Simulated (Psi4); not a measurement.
# CH3BS2 (SMILES S=CBS) at PBE0/def2-SVP (density fitting, sweep point 2)

Aim: a single-point energy of CH3BS2. 

The calculation is run with Psi4 1.11.

### Step 1. The system as given

CH3BS2: 7 atoms, total charge 0, spin state singlet. As SMILES, `S=CBS`. Geometry: relaxed at PBE0-D4/def2-TZVP.

Bond lengths: S1–C2 1.616 Å, C2–B3 1.548 Å, B3–S4 1.773 Å, C2–H5 1.094 Å, B3–H6 1.194 Å, S4–H7 1.343 Å. Angles: S1–C2–B3 119.3°, C2–B3–S4 119.4°, S1–C2–H5 119.6°, B3–C2–H5 121.0°, C2–B3–H6 120.1°, S4–B3–H6 120.5°, B3–S4–H7 97.7°.

### Step 2. A single-point energy at PBE0/def2-SVP (density fitting, sweep point 2)

The input, ch3bs2.inp:

```
memory 1600 MB

molecule {
  0 1
  S      0.227300    -2.350600    -0.404000
  C     -0.664500    -1.024400    -0.161700
  B      0.030400     0.282400     0.293400
  S      0.913200     1.258400    -0.894000
  H     -1.753400    -1.079200    -0.257500
  H     -0.032700     0.627400     1.434700
  H      1.340600     2.218000    -0.056600
  symmetry c1
}

set basis def2-SVP
set reference rks
set scf_type df
set guess core

energy_value, wavefunction = energy('pbe0', return_wfn=True)
```

Command:

```sh
$ psi4 ch3bs2.inp ch3bs2.out -n 1
```

ch3bs2.out:

```text
Psi4 1.11 release

   => Loading Basis Set <=

    Name: DEF2-SVP
    Role: ORBITAL
    Keyword: BASIS

         ---------------------------------------------------------
                                   SCF
                              RKS Reference
                        1 Threads,   1525 MiB Core
         ---------------------------------------------------------

  ==> Geometry <==

    Molecular point group: c1
    Full point group: C1

    Geometry (in Angstrom), charge = 0, multiplicity = 1:

       Center              X                  Y                   Z               Mass
    ------------   -----------------  -----------------  -----------------  -----------------
         S           -0.088068020163    -1.880216634894     0.030340809200    31.972071174400
         C           -0.979868020163    -0.554016634894     0.272640809200    12.000000000000
         B           -0.284968020163     0.752783365106     0.727740809200    11.009305360000
         S            0.597831979837     1.728783365106    -0.459659190800    31.972071174400
         H           -2.068768020163    -0.608816634894     0.176840809200     1.007825032230
         H           -0.348068020163     1.097783365106     1.869040809200     1.007825032230
         H            1.025231979837     2.688383365106     0.377740809200     1.007825032230

[... 81 lines left out ...]
    Weights Tolerance      =       1.00E-15
[... 56 lines left out ...]
   @DF-RKS iter   1:  -839.63918089659933   -8.39639e+02   4.88741e-02 ADIIS/DIIS
[... 1 line left out ...]
   @DF-RKS iter   3:  -857.43902398948967   -2.63149e+01   2.06892e-02 ADIIS/DIIS
[... 1 line left out ...]
   @DF-RKS iter   5:  -860.16675583084680   -7.80597e+00   8.43266e-03 ADIIS/DIIS
[... 1 line left out ...]
   @DF-RKS iter   7:  -860.45347853894270   -6.78415e-01   2.09834e-03 ADIIS/DIIS
[... 1 line left out ...]
   @DF-RKS iter   9:  -860.47500232395385   -1.73678e-02   3.53370e-04 ADIIS/DIIS
[... 1 line left out ...]
   @DF-RKS iter  11:  -860.47555327874193   -9.80698e-05   3.21583e-05 DIIS
[... 1 line left out ...]
   @DF-RKS iter  13:  -860.47555760946955   -3.89472e-07   1.32313e-06 DIIS
[... 1 line left out ...]
  Energy and wave function converged.
[... 25 lines left out ...]
    Final Occupation by Irrep:
              A
    DOCC [    23 ]
    NA   [    23 ]
    NB   [    23 ]

  @DF-RKS Final Energy:  -860.47555761772026

   => Energetics <=

    Nuclear Repulsion Energy =            165.0861174717493327
    One-Electron Energy =               -1513.9197394751363390
    Two-Electron Energy =                 534.8975918203485662
    DFT Exchange-Correlation Energy =     -46.5395274346817658
    Empirical Dispersion Energy =           0.0000000000000000
    VV10 Nonlocal Energy =                  0.0000000000000000
    Total Energy =                       -860.4755576177202556

Computation Completed

Properties will be evaluated at   0.000000,   0.000000,   0.000000 [a0]

Properties computed using the SCF density matrix

 Multipole Moments:

 ------------------------------------------------------------------------------------
     Multipole            Electronic (a.u.)      Nuclear  (a.u.)        Total (a.u.)
 ------------------------------------------------------------------------------------

 L = 1.  Multiply by 2.5417464519 to convert [e a0] to [Debye]
 Dipole X            :          0.7760168           -1.0193729           -0.2433561
 Dipole Y            :         -1.4550864            2.2567767            0.8016903
 Dipole Z            :         -1.2839496            1.5667289            0.2827793
 Magnitude           :                                                    0.8842475

 ------------------------------------------------------------------------------------

	total time  =          9 seconds =       0.15 minutes

    Psi4 run time: 0:00:08.63
```

It took 11 s on 1 thread of Intel Xeon Platinum 8259CL at 2.50GHz (Skylake/Cascade Lake), shared host; peak memory 0.51 GiB.

### Step 3. Results

At PBE0/def2-SVP (density fitting, sweep point 2):

```
     quantity          value
 total energy  -860.47556 Eh
dipole moment         2.25 D
  HOMO energy       -6.33 eV
  LUMO energy       -2.43 eV
HOMO–LUMO gap        3.90 eV
```
